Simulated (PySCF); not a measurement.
# C₂H₉AlCl₂O₃Ti, an adsorbate on a surface model (titania monomer): interaction energy, part 3 of 3

PySCF 2.14.0. Atoms count from 0, parts from 1. Earlier steps stand in the parts before.

## 9. Counterpoise and decomposition: 1.51 Å

The job: settings as JSON, then the geometry in Å.

```
{"job": {"kind": "inter", "xc": "TPSSh", "basis": "def2-SVP", "disp": "d3bj"}, "charge": 0, "multiplicity": 1, "parts": [{"atoms": "0-7", "charge": 0, "multiplicity": 1}, {"atoms": "8-17", "charge": 0, "multiplicity": 1}]}
O      2.363298     0.020479     1.298735
Ti     0.535363     0.683568     0.647118
O      0.798690     0.302927    -0.995136
O     -0.935565     1.509078     0.727600
Cl    -0.298292    -1.234597     1.371540
H      2.632331    -0.900815     1.205675
H      0.361494     0.102112    -1.825774
H     -1.856109     1.771387     0.655210
C      1.102088     1.042708     3.499708
Al     2.639618     1.225166     2.168075
C      4.561093     1.659581     2.341750
Cl     1.692356     2.508927     0.705824
H      1.136682     0.079678     4.026904
H      0.114424     1.072767     2.989764
H      1.060825     1.802213     4.284854
H      5.041839     2.034490     1.434625
H      4.683927     2.430698     3.101475
H      5.148839     0.805163     2.682669
```

Method: TPSSh-D3(BJ)/def2-SVP interaction energy, counterpoise and uncorrected, gas phase.

What it wrote:

```text
part 1, own basis, geometry of the cluster: E = -1536.9164600870 (as before)

part 2, own basis, geometry of the cluster: E = -782.2815921771 (as before)

part 1, own basis, relaxed alone: E = -1536.9693566146 (as before)

part 2, own basis, relaxed alone: E = -782.2996505087 (as before)

cluster
final grid: 153024 points
cycle   1  E = -2319.1785074469  dE = -1.671e-01  |g| = 4.752e-01  |ddm| = 2.233e+00
cycle   2  E = -2318.9895911577  dE =  1.889e-01  |g| = 9.844e-01  |ddm| = 1.291e+00
cycle   3  E = -2319.2107451499  dE = -2.212e-01  |g| = 2.846e-01  |ddm| = 9.912e-01
cycle   4  E = -2319.2278927704  dE = -1.715e-02  |g| = 5.184e-02  |ddm| = 2.071e-01
cycle   5  E = -2319.2281602708  dE = -2.675e-04  |g| = 3.403e-02  |ddm| = 5.516e-02
cycle   6  E = -2319.2283736406  dE = -2.134e-04  |g| = 1.316e-02  |ddm| = 3.080e-02
cycle   7  E = -2319.2284068706  dE = -3.323e-05  |g| = 3.732e-03  |ddm| = 1.067e-02
cycle   8  E = -2319.2284096838  dE = -2.813e-06  |g| = 7.301e-04  |ddm| = 3.183e-03
cycle   9  E = -2319.2284098123  dE = -1.286e-07  |g| = 1.846e-04  |ddm| = 8.830e-04
cycle  10  E = -2319.2284098173  dE = -4.952e-09  |g| = 1.201e-04  |ddm| = 3.417e-04
cycle  11  E = -2319.2284098213  dE = -4.005e-09  |g| = 2.190e-05  |ddm| = 1.608e-04
cycle  12  E = -2319.2284098214  dE = -1.182e-10  |g| = 4.452e-06  |ddm| = 2.391e-05
converged SCF energy = -2319.2284098214

part 1 in the basis of the cluster
final grid: 153024 points
cycle   1  E = -1536.9310690692  dE = -1.461e-02  |g| = 4.526e-02  |ddm| = 1.008e+00
cycle   2  E = -1536.9287167838  dE =  2.352e-03  |g| = 1.144e-01  |ddm| = 1.217e-01
cycle   3  E = -1536.9313960519  dE = -2.679e-03  |g| = 2.202e-02  |ddm| = 1.041e-01
cycle   4  E = -1536.9314965511  dE = -1.005e-04  |g| = 1.052e-02  |ddm| = 2.525e-02
cycle   5  E = -1536.9315211569  dE = -2.461e-05  |g| = 2.839e-03  |ddm| = 9.068e-03
cycle   6  E = -1536.9315223713  dE = -1.214e-06  |g| = 1.238e-03  |ddm| = 3.125e-03
cycle   7  E = -1536.9315227925  dE = -4.212e-07  |g| = 9.950e-05  |ddm| = 1.562e-03
cycle   8  E = -1536.9315227950  dE = -2.506e-09  |g| = 3.927e-05  |ddm| = 1.317e-04
cycle   9  E = -1536.9315227952  dE = -1.883e-10  |g| = 2.639e-05  |ddm| = 4.693e-05
converged SCF energy = -1536.9315227952

part 2 in the basis of the cluster
final grid: 153024 points
cycle   1  E = -782.2870156988  dE = -5.425e-03  |g| = 1.298e-02  |ddm| = 5.979e-01
cycle   2  E = -782.2870093942  dE =  6.305e-06  |g| = 1.411e-02  |ddm| = 3.916e-02
cycle   3  E = -782.2870690798  dE = -5.969e-05  |g| = 1.509e-03  |ddm| = 2.260e-02
cycle   4  E = -782.2870696795  dE = -5.997e-07  |g| = 6.433e-04  |ddm| = 2.996e-03
cycle   5  E = -782.2870697950  dE = -1.155e-07  |g| = 1.624e-04  |ddm| = 9.036e-04
cycle   6  E = -782.2870698016  dE = -6.639e-09  |g| = 5.275e-05  |ddm| = 2.494e-04
cycle   7  E = -782.2870698025  dE = -8.401e-10  |g| = 8.259e-06  |ddm| = 6.769e-05
converged SCF energy = -782.2870698025

Interaction energy (kcal/mol)
  counterpoise      -14.048
  uncorrected       -26.937
  dispersion part    -7.888
  deformation        44.290
  binding            30.242

Decomposition of the uncorrected value (kcal/mol)
  electrostatic    -243.865
  Pauli             360.993
  orbital          -136.177
  dispersion         -7.888

Charge of each part in the cluster: -0.010 0.010
```

It took 86 s on 1 thread of Arm Neoverse V2, shared host; peak memory 0.59 GiB.

In short: -14.05 kcal/mol with counterpoise, basis-set superposition error 12.89.

## 10. Counterpoise and decomposition: 1.42 Å

The job: settings as JSON, then the geometry in Å.

```
{"job": {"kind": "inter", "xc": "TPSSh", "basis": "def2-SVP", "disp": "d3bj"}, "charge": 0, "multiplicity": 1, "parts": [{"atoms": "0-7", "charge": 0, "multiplicity": 1}, {"atoms": "8-17", "charge": 0, "multiplicity": 1}]}
O      2.363298     0.020479     1.298735
Ti     0.535363     0.683568     0.647118
O      0.798690     0.302927    -0.995136
O     -0.935565     1.509078     0.727600
Cl    -0.298292    -1.234597     1.371540
H      2.632331    -0.900815     1.205675
H      0.361494     0.102112    -1.825774
H     -1.856109     1.771387     0.655210
C      1.085833     0.971844     3.448570
Al     2.623364     1.154302     2.116937
C      4.544838     1.588717     2.290612
Cl     1.676102     2.438063     0.654687
H      1.120427     0.008814     3.975767
H      0.098169     1.001903     2.938627
H      1.044571     1.731349     4.233716
H      5.025585     1.963626     1.383487
H      4.667673     2.359834     3.050337
H      5.132585     0.734299     2.631531
```

Method: TPSSh-D3(BJ)/def2-SVP interaction energy, counterpoise and uncorrected, gas phase.

What it wrote:

```text
part 1, own basis, geometry of the cluster: E = -1536.9164600870 (as before)

part 2, own basis, geometry of the cluster: E = -782.2815922083 (as before)

part 1, own basis, relaxed alone: E = -1536.9693566146 (as before)

part 2, own basis, relaxed alone: E = -782.2996505087 (as before)

cluster
final grid: 153024 points
cycle   1  E = -2319.0940996246  dE = -1.776e-01  |g| = 5.675e-01  |ddm| = 2.417e+00
cycle   2  E = -2318.8439821564  dE =  2.501e-01  |g| = 1.139e+00  |ddm| = 1.538e+00
cycle   3  E = -2319.1420295773  dE = -2.980e-01  |g| = 3.175e-01  |ddm| = 1.175e+00
cycle   4  E = -2319.1630702585  dE = -2.104e-02  |g| = 5.788e-02  |ddm| = 2.311e-01
cycle   5  E = -2319.1633864752  dE = -3.162e-04  |g| = 3.902e-02  |ddm| = 6.403e-02
cycle   6  E = -2319.1636634085  dE = -2.769e-04  |g| = 1.475e-02  |ddm| = 3.592e-02
cycle   7  E = -2319.1637055231  dE = -4.211e-05  |g| = 4.196e-03  |ddm| = 1.233e-02
cycle   8  E = -2319.1637091497  dE = -3.627e-06  |g| = 6.995e-04  |ddm| = 3.739e-03
cycle   9  E = -2319.1637092665  dE = -1.168e-07  |g| = 1.896e-04  |ddm| = 9.100e-04
cycle  10  E = -2319.1637092721  dE = -5.613e-09  |g| = 1.152e-04  |ddm| = 3.212e-04
cycle  11  E = -2319.1637092755  dE = -3.423e-09  |g| = 2.587e-05  |ddm| = 1.509e-04
cycle  12  E = -2319.1637092757  dE = -1.719e-10  |g| = 4.728e-06  |ddm| = 2.900e-05
converged SCF energy = -2319.1637092757

part 1 in the basis of the cluster
final grid: 153024 points
cycle   1  E = -1536.9317376012  dE = -1.526e-02  |g| = 4.643e-02  |ddm| = 1.055e+00
cycle   2  E = -1536.9292664382  dE =  2.471e-03  |g| = 1.174e-01  |ddm| = 1.253e-01
cycle   3  E = -1536.9320805308  dE = -2.814e-03  |g| = 2.263e-02  |ddm| = 1.073e-01
cycle   4  E = -1536.9321865842  dE = -1.061e-04  |g| = 1.080e-02  |ddm| = 2.619e-02
cycle   5  E = -1536.9322125040  dE = -2.592e-05  |g| = 2.870e-03  |ddm| = 9.402e-03
cycle   6  E = -1536.9322137340  dE = -1.230e-06  |g| = 1.274e-03  |ddm| = 3.209e-03
cycle   7  E = -1536.9322141798  dE = -4.459e-07  |g| = 1.041e-04  |ddm| = 1.620e-03
cycle   8  E = -1536.9322141826  dE = -2.720e-09  |g| = 4.227e-05  |ddm| = 1.395e-04
cycle   9  E = -1536.9322141828  dE = -2.303e-10  |g| = 2.745e-05  |ddm| = 5.028e-05
converged SCF energy = -1536.9322141828

part 2 in the basis of the cluster
final grid: 153024 points
cycle   1  E = -782.2873422110  dE = -5.748e-03  |g| = 1.344e-02  |ddm| = 6.515e-01
cycle   2  E = -782.2873341737  dE =  8.037e-06  |g| = 1.474e-02  |ddm| = 4.058e-02
cycle   3  E = -782.2873995476  dE = -6.537e-05  |g| = 1.528e-03  |ddm| = 2.374e-02
cycle   4  E = -782.2874001515  dE = -6.039e-07  |g| = 6.675e-04  |ddm| = 3.040e-03
cycle   5  E = -782.2874002753  dE = -1.239e-07  |g| = 1.710e-04  |ddm| = 9.431e-04
cycle   6  E = -782.2874002827  dE = -7.377e-09  |g| = 5.438e-05  |ddm| = 2.611e-04
cycle   7  E = -782.2874002836  dE = -8.961e-10  |g| = 8.822e-06  |ddm| = 7.048e-05
converged SCF energy = -782.2874002836

Interaction energy (kcal/mol)
  counterpoise       26.982
  uncorrected        13.461
  dispersion part    -8.099
  deformation        44.290
  binding            71.272

Decomposition of the uncorrected value (kcal/mol)
  electrostatic    -295.158
  Pauli             471.823
  orbital          -155.105
  dispersion         -8.099

Charge of each part in the cluster: -0.031 0.031
```

It took 85 s on 1 thread of Arm Neoverse V2, shared host; peak memory 0.59 GiB.

Counterpoise interaction energy: 26.98 kcal/mol.

## 11. Interaction energy: 3.56 Å

The job: settings as JSON, then the geometry in Å.

```
{"job": {"kind": "inter", "xc": "TPSSh", "basis": "def2-SVP", "disp": "d3bj"}, "charge": 0, "multiplicity": 1, "parts": [{"atoms": "0-7", "charge": 0, "multiplicity": 1}, {"atoms": "8-17", "charge": 0, "multiplicity": 1}]}
O      2.363298     0.020479     1.298735
Ti     0.535363     0.683568     0.647118
O      0.798690     0.302927    -0.995136
O     -0.935565     1.509078     0.727600
Cl    -0.298292    -1.234597     1.371540
H      2.632331    -0.900815     1.205675
H      0.361494     0.102112    -1.825774
H     -1.856109     1.771387     0.655210
C      1.475932     2.672578     4.675873
Al     3.013463     2.855037     3.344241
C      4.934937     3.289452     3.517915
Cl     2.066201     4.138798     1.881990
H      1.510526     1.709549     5.203070
H      0.488268     2.702637     4.165930
H      1.434670     3.432083     5.461019
H      5.415683     3.664361     2.610791
H      5.057771     4.060569     4.277641
H      5.522684     2.435034     3.858834
```

Method: TPSSh-D3(BJ)/def2-SVP interaction energy, counterpoise and uncorrected, gas phase.

What it wrote:

```text
part 1, own basis, geometry of the cluster: E = -1536.9164600870 (as before)

part 2, own basis, geometry of the cluster: E = -782.2815921733 (as before)

part 1, own basis, relaxed alone: E = -1536.9693566146 (as before)

part 2, own basis, relaxed alone: E = -782.2996505087 (as before)

cluster
final grid: 153024 points
cycle   1  E = -2319.2176366550  dE = -1.079e-02  |g| = 3.850e-02  |ddm| = 6.677e-01
cycle   2  E = -2319.2161346216  dE =  1.502e-03  |g| = 9.179e-02  |ddm| = 1.201e-01
cycle   3  E = -2319.2179862807  dE = -1.852e-03  |g| = 1.970e-02  |ddm| = 8.319e-02
cycle   4  E = -2319.2180320464  dE = -4.577e-05  |g| = 1.395e-02  |ddm| = 2.237e-02
cycle   5  E = -2319.2180743901  dE = -4.234e-05  |g| = 3.138e-03  |ddm| = 1.068e-02
cycle   6  E = -2319.2180764964  dE = -2.106e-06  |g| = 1.231e-03  |ddm| = 3.721e-03
cycle   7  E = -2319.2180768877  dE = -3.913e-07  |g| = 3.697e-04  |ddm| = 1.604e-03
cycle   8  E = -2319.2180769211  dE = -3.339e-08  |g| = 1.242e-04  |ddm| = 4.463e-04
cycle   9  E = -2319.2180769242  dE = -3.120e-09  |g| = 5.025e-05  |ddm| = 1.239e-04
cycle  10  E = -2319.2180769247  dE = -4.611e-10  |g| = 2.264e-05  |ddm| = 6.119e-05
converged SCF energy = -2319.2180769247

part 1 in the basis of the cluster
final grid: 153024 points
cycle   1  E = -1536.9203066460  dE = -3.846e-03  |g| = 1.479e-02  |ddm| = 4.484e-01
cycle   2  E = -1536.9200369376  dE =  2.697e-04  |g| = 3.836e-02  |ddm| = 4.377e-02
cycle   3  E = -1536.9203478875  dE = -3.109e-04  |g| = 8.156e-03  |ddm| = 3.389e-02
cycle   4  E = -1536.9203601495  dE = -1.226e-05  |g| = 4.695e-03  |ddm| = 9.104e-03
cycle   5  E = -1536.9203651946  dE = -5.045e-06  |g| = 1.183e-03  |ddm| = 3.637e-03
cycle   6  E = -1536.9203654170  dE = -2.224e-07  |g| = 4.464e-04  |ddm| = 1.219e-03
cycle   7  E = -1536.9203654717  dE = -5.467e-08  |g| = 5.652e-05  |ddm| = 5.622e-04
cycle   8  E = -1536.9203654725  dE = -8.392e-10  |g| = 1.711e-05  |ddm| = 7.335e-05
converged SCF energy = -1536.9203654725

part 2 in the basis of the cluster
final grid: 153024 points
cycle   1  E = -782.2828387007  dE = -1.243e-03  |g| = 3.817e-03  |ddm| = 2.006e-01
cycle   2  E = -782.2828428716  dE = -4.171e-06  |g| = 3.149e-03  |ddm| = 1.343e-02
cycle   3  E = -782.2828455528  dE = -2.681e-06  |g| = 6.259e-04  |ddm| = 5.101e-03
cycle   4  E = -782.2828456571  dE = -1.043e-07  |g| = 2.843e-04  |ddm| = 1.258e-03
cycle   5  E = -782.2828456821  dE = -2.506e-08  |g| = 3.371e-05  |ddm| = 3.783e-04
cycle   6  E = -782.2828456824  dE = -2.988e-10  |g| = 9.804e-06  |ddm| = 4.451e-05
converged SCF energy = -782.2828456824

Interaction energy (kcal/mol)
  counterpoise      -12.191
  uncorrected       -15.425
  dispersion part    -2.862
  deformation        44.290
  binding            32.099

Decomposition of the uncorrected value (kcal/mol)
  electrostatic      -6.376
  Pauli               0.863
  orbital            -7.049
  dispersion         -2.862

Charge of each part in the cluster: 0.010 -0.010
```

It took 65 s on 1 thread of Arm Neoverse V2, shared host; peak memory 0.59 GiB.

Counterpoise interaction energy: -12.19 kcal/mol.

## 12. Counterpoise and decomposition: 5.33 Å

The job: settings as JSON, then the geometry in Å.

```
{"job": {"kind": "inter", "xc": "TPSSh", "basis": "def2-SVP", "disp": "d3bj"}, "charge": 0, "multiplicity": 1, "parts": [{"atoms": "0-7", "charge": 0, "multiplicity": 1}, {"atoms": "8-17", "charge": 0, "multiplicity": 1}]}
O      2.363298     0.020479     1.298735
Ti     0.535363     0.683568     0.647118
O      0.798690     0.302927    -0.995136
O     -0.935565     1.509078     0.727600
Cl    -0.298292    -1.234597     1.371540
H      2.632331    -0.900815     1.205675
H      0.361494     0.102112    -1.825774
H     -1.856109     1.771387     0.655210
C      1.801014     4.089857     5.698626
Al     3.338545     4.272316     4.366993
C      5.260019     4.706730     4.540668
Cl     2.391283     5.556076     2.904743
H      1.835608     3.126828     6.225823
H      0.813350     4.119916     5.188683
H      1.759752     4.849362     6.483772
H      5.740766     5.081640     3.633543
H      5.382854     5.477848     5.300393
H      5.847766     3.852312     4.881587
```

Level: TPSSh-D3(BJ)/def2-SVP interaction energy, counterpoise and uncorrected, gas phase.

What it wrote:

```text
part 1, own basis, geometry of the cluster: E = -1536.9164600870 (as before)

part 2, own basis, geometry of the cluster: E = -782.2815921249 (as before)

part 1, own basis, relaxed alone: E = -1536.9693566146 (as before)

part 2, own basis, relaxed alone: E = -782.2996505087 (as before)

cluster
final grid: 153024 points
cycle   1  E = -2319.2007939809  dE = -4.110e-04  |g| = 1.997e-02  |ddm| = 1.545e-01
cycle   2  E = -2319.2001391100  dE =  6.549e-04  |g| = 5.747e-02  |ddm| = 6.744e-02
cycle   3  E = -2319.2008795648  dE = -7.405e-04  |g| = 8.956e-03  |ddm| = 4.814e-02
cycle   4  E = -2319.2008946201  dE = -1.506e-05  |g| = 4.785e-03  |ddm| = 9.370e-03
cycle   5  E = -2319.2009000961  dE = -5.476e-06  |g| = 7.098e-04  |ddm| = 3.745e-03
cycle   6  E = -2319.2009002202  dE = -1.241e-07  |g| = 1.989e-04  |ddm| = 8.059e-04
cycle   7  E = -2319.2009002268  dE = -6.618e-09  |g| = 1.096e-04  |ddm| = 2.033e-04
cycle   8  E = -2319.2009002292  dE = -2.444e-09  |g| = 2.427e-05  |ddm| = 9.420e-05
cycle   9  E = -2319.2009002294  dE = -1.378e-10  |g| = 8.114e-06  |ddm| = 2.660e-05
converged SCF energy = -2319.2009002294

part 1 in the basis of the cluster
final grid: 153024 points
cycle   1  E = -1536.9166595882  dE = -1.997e-04  |g| = 6.920e-04  |ddm| = 9.177e-02
cycle   2  E = -1536.9166592087  dE =  3.795e-07  |g| = 1.665e-03  |ddm| = 3.120e-03
cycle   3  E = -1536.9166597963  dE = -5.876e-07  |g| = 4.821e-04  |ddm| = 1.572e-03
cycle   4  E = -1536.9166598263  dE = -3.001e-08  |g| = 3.580e-04  |ddm| = 5.318e-04
cycle   5  E = -1536.9166598554  dE = -2.913e-08  |g| = 6.222e-05  |ddm| = 2.693e-04
cycle   6  E = -1536.9166598562  dE = -7.990e-10  |g| = 1.117e-05  |ddm| = 5.737e-05
converged SCF energy = -1536.9166598562

part 2 in the basis of the cluster
final grid: 153024 points
cycle   1  E = -782.2817149654  dE = -1.230e-04  |g| = 5.392e-04  |ddm| = 7.702e-02
cycle   2  E = -782.2817151594  dE = -1.939e-07  |g| = 3.549e-04  |ddm| = 2.922e-03
cycle   3  E = -782.2817151913  dE = -3.192e-08  |g| = 9.847e-05  |ddm| = 6.253e-04
cycle   4  E = -782.2817151937  dE = -2.388e-09  |g| = 4.261e-05  |ddm| = 1.870e-04
cycle   5  E = -782.2817151942  dE = -5.720e-10  |g| = 3.157e-06  |ddm| = 5.586e-05
converged SCF energy = -782.2817151942

Interaction energy (kcal/mol)
  counterpoise       -2.181
  uncorrected        -2.384
  dispersion part    -0.597
  deformation        44.290
  binding            42.109

Decomposition of the uncorrected value (kcal/mol)
  electrostatic      -1.436
  Pauli              -0.027
  orbital            -0.325
  dispersion         -0.597

Charge of each part in the cluster: 0.001 -0.001
```

Wall time 52 s (1 thread of Arm Neoverse V2, shared host); peak memory 0.59 GiB.

In short: -2.18 kcal/mol with counterpoise, basis-set superposition error 0.20.

## 13. Energy against distance

Energies in kcal/mol, with wall time:

```csv
distance,counterpoise,BSSE,electrostatic,Pauli,orbital,dispersion,time
1.42 Å,26.98,13.52,-295.2,471.8,-155.1,-8.10,85 s
1.51 Å,-14.05,12.89,-243.9,361.0,-136.2,-7.89,86 s
1.60 Å,-39.49,12.28,-200.8,276.6,-119.9,-7.67,83 s
1.69 Å,-54.39,11.69,-165.0,212.0,-105.6,-7.45,75 s
1.78 Å,-62.18,11.11,-135.5,162.5,-93.02,-7.22,93 s
1.87 Å,-65.21,10.57,-111.3,124.5,-81.94,-6.99,76 s
1.96 Å,-65.12,10.03,-91.65,95.40,-72.15,-6.75,74 s
2.22 Å,-55.79,8.50,-52.16,43.12,-49.20,-6.04,73 s
2.67 Å,-35.18,6.32,-22.55,11.89,-25.95,-4.89,81 s
3.56 Å,-12.19,3.23,-6.38,0.86,-7.05,-2.86,65 s
5.33 Å,-2.18,0.20,-1.44,-0.03,-0.32,-0.60,52 s
```

## 14. Outcome

This closing draws on all 3 parts.

```
                quantity                      value
lowest point of the scan  -65.21 kcal/mol at 1.87 Å
```

In words: At the lowest point the superposition error is 16 % of the corrected value, so the basis is small for the task and these values are rough. Along the rigid scan the energy is lowest at O0···Al9 = 1.87 Å (-65.21 kcal/mol), and -2.18 remains at 5.33 Å. Tight-binding geometries are rough for metal atoms; that holds for every run here that uses one unrelaxed. A capped cluster stands for the solid here, so long-range fields and strain are missing, and bands or shifts of the capping hydrogens have no counterpart in it.
